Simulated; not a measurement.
# Ca3Mn: one candidate structure, part 3 of 3

Where does Ca3Mn go from the start given, A15 type (Pm-3n, No. 223)?

DFT PBE, scalar-relativistic, plane waves, PAW. Earlier steps stand in the parts before.

### 4 Relaxing cell and atoms

Input file input.yaml:

```yaml
crystal:
  lattice:
    - [6.4241673886, 0.0, 0.0]
    - [0.0, 6.4241673886, 0.0]
    - [0.0, 0.0, 6.4241673886]
  atoms:
    - { symbol: Ca, position: [0.0, 0.5, 0.25] }
    - { symbol: Ca, position: [0.0, 0.5, 0.75] }
    - { symbol: Ca, position: [0.25, 0.0, 0.5] }
    - { symbol: Ca, position: [0.75, 0.0, 0.5] }
    - { symbol: Ca, position: [0.5, 0.75, 0.0] }
    - { symbol: Ca, position: [0.5, 0.25, 0.0] }
    - { symbol: Mn, position: [0.0, 0.0, 0.0], spin: 4.97 }
    - { symbol: Mn, position: [0.5, 0.5, 0.5], spin: 4.97 }
basis:
  ecutwfc: 420
kpoints:
  mp_grid: { grid: [6, 6, 6] }
hamiltonian:
  xc: pbe
scf:
  occupations: { method: gaussian, width: 0.1 }
output:
  forces: true
  stress: true
  eigenvalues: true
  populations: true
magnetization:
  spin_polarized: true
relax:
  adjacent_minimum: "off"
  f_tol: 0.01
  max_steps: 80
  cell: { stress_tol: 0.05 }
```

The run is started by

```console
> dft run input.yaml --threads 1 --pin off --max-ram 2560MiB --backend cpu --events-out ev --progress --plain --runs-dir out
```

Log:

```text
Warning: RAYON_NUM_THREADS=1 ignored (pool sized by the plan → 1); use --threads N
Engine: dft, x86_64-unknown-linux-gnu
Pseudopotentials: kind: paw
Pseudopotential: Ca, paw, valence charge 10, recommended cutoff 420 eV (normal), Ca.paw
Pseudopotential: Mn, paw, valence charge 15, recommended cutoff 420 eV (normal), Mn.paw
Functional definition: PBE
  parameter kappa = 0.804
  parameter beta = 0.06672455060314922
  exchange = pbe_x(kappa = kappa, mu = beta*pi^2/3)
  correlation = pbe_c(beta = beta)
Crystal: 8 atoms, lattice volume = 265.125 Å³
Basis set: ecut = 420 eV, 5185 PW (Γ), exchange–correlation on 90×90×90 points (8 copies of the dense FFT grid, shifted against one another)
Bands: 60, of which v1, the nominal top of the filled ones, is band 45 counted from 1 (44 counted from 0)
Symmetry: 48 space group operations
Space group: Pm-3n (ITA 223), of the structure as read, at distance tolerance 6.4e-5 Å
Magnetic group: BNS 223.104 (UNI 1606), of the structure as read, at distance tolerance 6.4e-5 Å
k-points: 20 of 216
Non-local potential: Ca, projectors of the file, l = 0: 3, l = 1: 2, l = 2: 2
Non-local potential: Mn, projectors of the file, l = 0: 3, l = 1: 2, l = 2: 3, l = 3: 1
PAW form: soft (Blöchl's): semilocal exchange-correlation on the pseudo side does not see the compensation charge
PAW one-centre angular grid: Ca, 110 points (default); XC on 64 Gauss nodes
PAW one-centre angular grid: Mn, 590 points (default); XC on 64 Gauss nodes
Initial density: superposition of atomic densities (chi_scale 0.1, normalization cell, long waves kept (reshape's long-wave potential 0.00 eV rms))
Starting moments: Σ|m| = 9.94 μB on 2 of 8 sites
Initial wavefunctions: pseudopotential atomic-orbital guess
Functional: x = pbe(κ = 0.804, μ = 0.2195149727645171), c = pbe(β = 0.06672455060314922)
SCF iter   1: F=—  HF=-18696.226764 eV  |F-HF|=—  |Δ(HF+E_count)|=         —  Δρ=2.32e-2 (↑2.32e-2 ↓1.02e-2)  dr2=4.93e0  dr2_m=2.80e-1  M=9.357 μB ∫|m|=10.352 μB  β_m=0.30  ethr=3.10e-3  ⟨swp⟩=12.9  Hψ=12254  notcnv=0
Mixer restart at iter 1: flushing history
preconditioner: auto → Kerker (q_TF=auto, 2.279 Å⁻¹)  [metal: Δε(μ)=0.010 eV  Ē_g=3.050 eV  σ=0.100 eV  W_gap=0.06  n_scr=56 (ndim 8)  ℏωp=11.6 eV  f_vac=0.000  D(μ)=10.26/eV (n_scr^D=80)]
spin=Collinear: Kerker preconditioning applied to the charge; magnetization (m = ρ↑ − ρ↓) channel mixes plain (no charge-response kernel on spin).
SCF iter   2: F=—  HF=-18695.554119 eV  |F-HF|=—  |Δ(HF+E_count)|=   6.73e-1  Δρ=9.43e-3 (↑9.43e-3 ↓7.75e-3)  dr2=1.45e0  dr2_m=5.95e-2  M=9.271 μB ∫|m|=10.524 μB  β_m=0.42  ethr=3.10e-3  ⟨swp⟩=3.0  Hψ=3789  notcnv=0  defer=174
SCF iter   3: F=—  HF=-18695.381377 eV  |F-HF|=—  |Δ(HF+E_count)|=   1.73e-1  Δρ=6.25e-3 (↑3.98e-3 ↓6.25e-3)  dr2=1.28e-1  dr2_m=3.87e-2  M=9.059 μB ∫|m|=10.650 μB  β_m=0.55  ethr=1.61e-3  ⟨swp⟩=3.4  Hψ=3679  notcnv=0  defer=174
SCF iter   4: F=—  HF=-18695.581911 eV  |F-HF|=—  |Δ(HF+E_count)|=         —  Δρ=6.61e-3 (↑3.44e-3 ↓6.61e-3)  dr2=6.17e-2  dr2_m=5.80e-2  M=8.713 μB ∫|m|=10.599 μB  β_m=0.55  ethr=1.42e-4  ⟨swp⟩=2.7  Hψ=4885  notcnv=0  defer=179
Mixer restart at iter 4: flushing history
SCF iter   5: F=—  HF=-18695.632492 eV  |F-HF|=—  |Δ(HF+E_count)|=   5.06e-2  Δρ=3.83e-3 (↑3.17e-3 ↓3.83e-3)  dr2=2.10e-2  dr2_m=2.83e-2  M=8.606 μB ∫|m|=10.619 μB  β_m=0.77  ethr=6.85e-5  ⟨swp⟩=2.2  Hψ=3281  notcnv=0  defer=178
SCF iter   6: F=—  HF=-18695.649214 eV  |F-HF|=—  |Δ(HF+E_count)|=   1.67e-2  Δρ=1.70e-3 (↑1.70e-3 ↓8.45e-4)  dr2=1.82e-2  dr2_m=6.07e-4  M=8.397 μB ∫|m|=10.678 μB  β_m=0.64  ethr=2.33e-5  ⟨swp⟩=2.0  Hψ=3855  notcnv=0  defer=178
SCF iter   7: F=—  HF=-18695.643323 eV  |F-HF|=—  |Δ(HF+E_count)|=   5.89e-3  Δρ=8.48e-4 (↑4.27e-4 ↓8.48e-4)  dr2=2.35e-3  dr2_m=2.42e-4  M=8.384 μB ∫|m|=10.722 μB  β_m=0.82  ethr=2.02e-5  ⟨swp⟩=2.3  Hψ=4590  notcnv=0  defer=181
SCF iter   8: F=—  HF=-18695.646137 eV  |F-HF|=—  |Δ(HF+E_count)|=   2.81e-3  Δρ=2.67e-4 (↑1.65e-4 ↓2.67e-4)  dr2=2.06e-4  dr2_m=5.66e-5  M=8.388 μB ∫|m|=10.761 μB  β_m=0.91  ethr=2.61e-6  ⟨swp⟩=2.2  Hψ=3753  notcnv=0  defer=173
SCF iter   9: F=—  HF=-18695.646693 eV  |F-HF|=—  |Δ(HF+E_count)|=   5.55e-4  Δρ=8.23e-5 (↑7.68e-5 ↓8.23e-5)  dr2=2.95e-5  dr2_m=1.03e-5  M=8.373 μB ∫|m|=10.794 μB  β_m=0.95  ethr=2.28e-7  ⟨swp⟩=2.5  Hψ=4295  notcnv=0  defer=173
SCF iter  10: F=—  HF=-18695.646843 eV  |F-HF|=—  |Δ(HF+E_count)|=   1.50e-4  Δρ=4.39e-5 (↑1.76e-5 ↓4.39e-5)  dr2=7.06e-6  dr2_m=1.64e-6  M=8.360 μB ∫|m|=10.818 μB  β_m=0.98  ethr=3.28e-8  ⟨swp⟩=2.9  Hψ=4119  notcnv=0  defer=173
SCF iter  11: F=—  HF=-18695.646858 eV  |F-HF|=—  |Δ(HF+E_count)|=   1.52e-5  Δρ=2.07e-5 (↑1.60e-5 ↓2.07e-5)  dr2=3.09e-6  dr2_m=1.96e-7  M=8.358 μB ∫|m|=10.825 μB  β_m=0.96  ethr=7.85e-9  ⟨swp⟩=2.7  Hψ=3404  notcnv=0  defer=173
SCF iter  12: F=—  HF=-18695.646860 eV  |F-HF|=—  |Δ(HF+E_count)|=   2.10e-6  Δρ=2.93e-6 (↑2.66e-6 ↓2.93e-6)  dr2=1.00e-8  dr2_m=1.69e-8  M=8.356 μB ∫|m|=10.828 μB  β_m=0.96  ethr=3.43e-9  ⟨swp⟩=2.6  Hψ=3990  notcnv=0  defer=173
SCF iter  13: F=-18695.646860 eV  HF=-18695.646860 eV  |F-HF|=6.35e-8  |Δ(HF+E_count)|=   6.61e-8  Δρ=3.72e-6 (↑8.76e-7 ↓3.72e-6)  dr2=7.50e-8  dr2_m=6.05e-9  M=8.356 μB ∫|m|=10.828 μB  ethr=1.12e-11  ⟨swp⟩=9.1  Hψ=10814  notcnv=0
SCF 1 converged in 13 iterations: F = -18695.646860 eV  dr2 = 7.50e-8
relax step   1: F+E_penalty+E_count = -18695.64685984 eV  Δ(F+E_penalty+E_count) = +0.000e0 eV  max|allowed force component| = 8.890e-18 eV/Å  Δτ_max = 0.0000 Å  P = +0.254 GPa  Ω = 265.125 Å³  (13 SCF iters, dr2 threshold 1.00e-7 eV, accepted)
[... 16 lines left out ...]
relax step   2: F+E_penalty+E_count = -18695.64883088 eV  Δ(F+E_penalty+E_count) = -1.971e-3 eV  max|allowed force component| = 1.240e-17 eV/Å  Δτ_max = 0.0000 Å  P = +0.096 GPa  Ω = 267.075 Å³  energy of the carried Pulay correction = -1.575e-4 eV  (7 SCF iters, dr2 threshold 1.62e-7 eV, accepted)
[... 14 lines left out ...]
relax step   3: F+E_penalty+E_count = -18695.64910188 eV  Δ(F+E_penalty+E_count) = -2.710e-4 eV  max|allowed force component| = 1.093e-17 eV/Å  Δτ_max = 0.0000 Å  P = +0.002 GPa  Ω = 268.278 Å³  energy of the carried Pulay correction = -2.542e-4 eV  (8 SCF iters, dr2 threshold 2.32e-8 eV, accepted)
[... 13 lines left out ...]
relax step   4: F+E_penalty+E_count = -18695.64936698 eV  Δ(F+E_penalty+E_count) = -2.651e-4 eV  max|allowed force component| = 1.041e-17 eV/Å  Δτ_max = 0.0000 Å  P = +0.001 GPa  Ω = 268.278 Å³  stress off target by 1.48e-3 GPa  SCF on the basis re-selected at this cell (its energy is not comparable with the rows above)  (8 SCF iters)
basis re-selected at this cell: Δ(F+E_penalty+E_count) = -2.651e-4 eV, ΔP = -0.000 GPa vs the last step (what re-selecting the basis moved, of the pressure what is left beyond the Pulay correction that the steps carried, after the strain that the cell walked since its last selection, with what the two solves' SCF thresholds leave and, on support functions, any second-order correction that the steps lacked; it is no measure of the basis error at this ecutwfc). This SCF's stress stands 1.48e-3 GPa from its target on what of the cell is left free (relax.cell.stress_tol is 5.00e-2 GPa) and its largest allowed force component is 1.04e-17 eV/Å (relax.f_tol is 1.00e-2 eV/Å): within both
SCF converged after 8 iterations
Magnetization: 8.3787 μB (49.1893 up, 40.8107 down)
Absolute magnetization: 10.8572 μB (∫|ρ↑−ρ↓|, with the PAW one-centre terms)
Spin contamination: 1.4052 ħ² per cell (⟨S²⟩ above its minimum at these occupations)
Per-site moments (μB) at R_I (Å): [(-0.06327517653737948, 1.3302168564626509), (-0.06327517653737952, 1.3302168564626509), (-0.06327517653737895, 1.3302168564626509), (-0.06327517653737989, 1.3302168564626509), (-0.063275176537378, 1.3302168564626509), (-0.06327517653737814, 1.3302168564626509), (4.538744545342748, 1.4872276579332835), (4.538744545342745, 1.4872276579332837)]
Free energy (F): -18695.649367 eV
Harris-Foulkes:  -18695.649367 eV  (|F-HF|=3.64e-12)
Internal energy: -18695.600920 eV  (E = F + TS)
E sigma→0 (E₀):  -18695.625144 eV
Entropy (-TS):   -0.048447 eV (-6.056 meV/atom)
Fermi energy:    6.397817 eV
--- Per-component energies (eV) ---
  E_band       = -1703.640344
  E_kinetic    = 2251.910080
  E_local      = -10254.772821  (includes V_loc(G=0)·N_el)
  E_nonlocal   = 884.224843
  E_hartree    = 3857.557653
  E_xc         = -1037.444502
  E_vxc        = -1300.106213  (∫ρ·V_xc dr)
  E_paw        = -7760.203105  (= ΣΔE_a)
  E_vpaw       = -1000.011509  (= ΣTr[D̂ρ^β])
  E_aug_tail   = -0.000057  (compensation charges beyond the density's cutoff)
  E_ewald      = -6636.873012
  E_smearing   = -0.048447  (= −TS)
  E_closure    = -0.000000  (closes the sum)
  Σ components = -18695.649367   (vs F -18695.649367, Δ=0.00e0)
--- Forces (eV/Å), atoms counted from 1 ---
  atom   1  Ca     0.00000000     0.00000000     0.00000000
  atom   2  Ca    -0.00000000    -0.00000000    -0.00000000
  atom   3  Ca    -0.00000000     0.00000000    -0.00000000
  atom   4  Ca     0.00000000    -0.00000000     0.00000000
  atom   5  Ca    -0.00000000     0.00000000    -0.00000000
  atom   6  Ca     0.00000000    -0.00000000     0.00000000
  atom   7  Mn    -0.00000000     0.00000000     0.00000000
  atom   8  Mn    -0.00000000     0.00000000    -0.00000000
  max |Σ_I F_I| component: 3.32e-18 eV/Å
--- Stress (GPa, compression-positive) ---
        0.001485       0.000000       0.000000
        0.000000       0.001485      -0.000000
        0.000000      -0.000000       0.001485
  P = ⅓ Tr σ = 0.0015 GPa (0.015 kbar)
--- Band table (eV; the first three rows and the last of 40) ---
  k-point 0 ↑: bands = ["-75.6030", "-75.6030", "-44.3315", "-44.3315", "-44.3315", "-44.3315", "-44.3315", "-44.3315", "-35.3704", "-35.3586", "-35.3586", "-35.3127", "-35.3127", "-35.3127", "-16.6780", "-16.6780", "-16.6431", "-16.3689", "-16.3689", "-16.3689", "-16.2864", "-16.2864", "-16.2864", "-16.2856", "-16.2856", "-16.2856", "-16.2618", "-16.2618", "-16.2618", "-16.2191", "-16.2191", "-16.2191", "1.5631", "3.1423", "3.1423", "3.2569", "3.2569", "3.2644", "3.2644", "3.2644", "3.3457", "3.3457", "3.3457", "3.6240", "5.4375", "5.4375", "5.4375", "5.9896", "5.9896", "6.4627", "6.4627", "6.4627", "6.8716", "6.8716", "6.8716", "7.1510", "7.9804", "8.0811", "8.0811", "8.0811"]
[... 3 lines left out ...]
--- Relaxed structure (3 steps of the walk, 3 accepted, 1 SCFs on fresh bases) ---
  F+E_penalty+E_count = -18695.64936698 eV   max|allowed force component| = 1.041e-17 eV/Å   (the final SCF, on the basis selected at the relaxed cell)
  cell:  # Å, volume = 268.2783 Å³
    - [6.449536273758308, -1.3140459516392077e-34, 2.407412430484045e-34]
    - [-1.3140459516392077e-34, 6.449536273758308, 0.0]
    - [2.407412430484045e-34, 0.0, 6.449536273758308]
  atoms:
    - { symbol: Ca, position: [7.06546894782001e-36, 0.4999999999999999, 0.24999999999999994] }
    - { symbol: Ca, position: [-2.9276805032403325e-36, 0.4999999999999999, 0.7499999999999998] }
    - { symbol: Ca, position: [0.24999999999999994, 2.502190936769406e-35, 0.4999999999999999] }
    - { symbol: Ca, position: [0.7499999999999998, 2.3772765686311527e-35, 0.4999999999999999] }
    - { symbol: Ca, position: [0.4999999999999999, 0.7499999999999998, -2.556840972829894e-36] }
    - { symbol: Ca, position: [0.4999999999999999, 0.24999999999999994, -1.1515543312745328e-36] }
    - { symbol: Mn, position: [1.6004653417713822e-36, -9.954113711017138e-36, 9.758935010801117e-38] }
    - { symbol: Mn, position: [0.4999999999999999, 0.4999999999999999, 0.4999999999999999] }
--- Löwdin populations: 8 sites ---
  site symbol       q [e]    m [muB]
     0     Ca      9.3408    -0.0518
     1     Ca      9.3408    -0.0518
     2     Ca      9.3408    -0.0518
     3     Ca      9.3408    -0.0518
     4     Ca      9.3408    -0.0518
     5     Ca      9.3408    -0.0518
     6     Mn     15.0074     4.4482
     7     Mn     15.0074     4.4482
  spilling = 0.043780 (of n_electrons = 90.000000)
```

Wall time 1.8 min (1 thread of Intel Xeon 6975P-C (Granite Rapids), shared host); peak memory 0.85 GiB.

Step by step:

```
step  E - E(step 1) (eV/cell)  largest force component (eV/Å)  pressure (GPa)  volume (Å³)
   1                   0.0000                          0.0000            0.25       265.12
   2                  -0.0020                          0.0000            0.10       267.07
   3                  -0.0022                          0.0000            0.00       268.28
   4                  -0.0025                          0.0000            0.00       268.28
```

Step 1 is the start. Step 4 repeats the geometry before it on a plane-wave basis chosen anew for that cell, so its energy need not be comparable with the rows above.

|  | before | after | change |
| --- | --- | --- | --- |
| a (Å) | 6.424 | 6.450 | +0.4 % |
| b (Å) | 6.424 | 6.450 | +0.4 % |
| c (Å) | 6.424 | 6.450 | +0.4 % |
| volume (Å³/atom) | 33.14 | 33.53 | +1.2 % |
| shortest distance (Å) | 3.212 | 3.225 | +0.4 % |
| space group (0.01 Å) | Pm-3n | Pm-3n | same |

The run keeps the 48 symmetry operations of the start, so it could not have lowered the symmetry.

Per atom:

| atom | moment in the atom's sphere (μB) | Löwdin electrons |
| --- | --- | --- |
| Ca1 | -0.06 | 9.34 |
| Ca2 | -0.06 | 9.34 |
| Ca3 | -0.06 | 9.34 |
| Ca4 | -0.06 | 9.34 |
| Ca5 | -0.06 | 9.34 |
| Ca6 | -0.06 | 9.34 |
| Mn7 | 4.54 | 15.01 |
| Mn8 | 4.54 | 15.01 |

The Löwdin counts miss 3.94 of the 90 electrons, which the atomic orbitals do not span, so they are no charges.

### 5 Results

The summary covers parts 1 to 3. Changes of volume or cell count from the first structure of part 1.

Formation energies count from the elements, computed with the same settings in runs not shown here.

| quantity | value |
| --- | --- |
| cell | a = 6.450 Å, b = 6.450 Å, c = 6.450 Å, α = 90.00°, β = 90.00°, γ = 90.00° |
| space group | Pm-3n (No. 223) |
| volume | 33.53 Å³/atom |
| gap on the mesh | none (metal) |
| formation energy from the elements | +0.408 eV/atom |
| largest moment | 4.54 μB |

The space group stayed Pm-3n, and from the first guess the volume went from 25.31 to 33.53 Å³/atom. The formation energy of +0.41 eV/atom is positive, so the elements lie lower than this structure; another structure of the compound can lie lower.
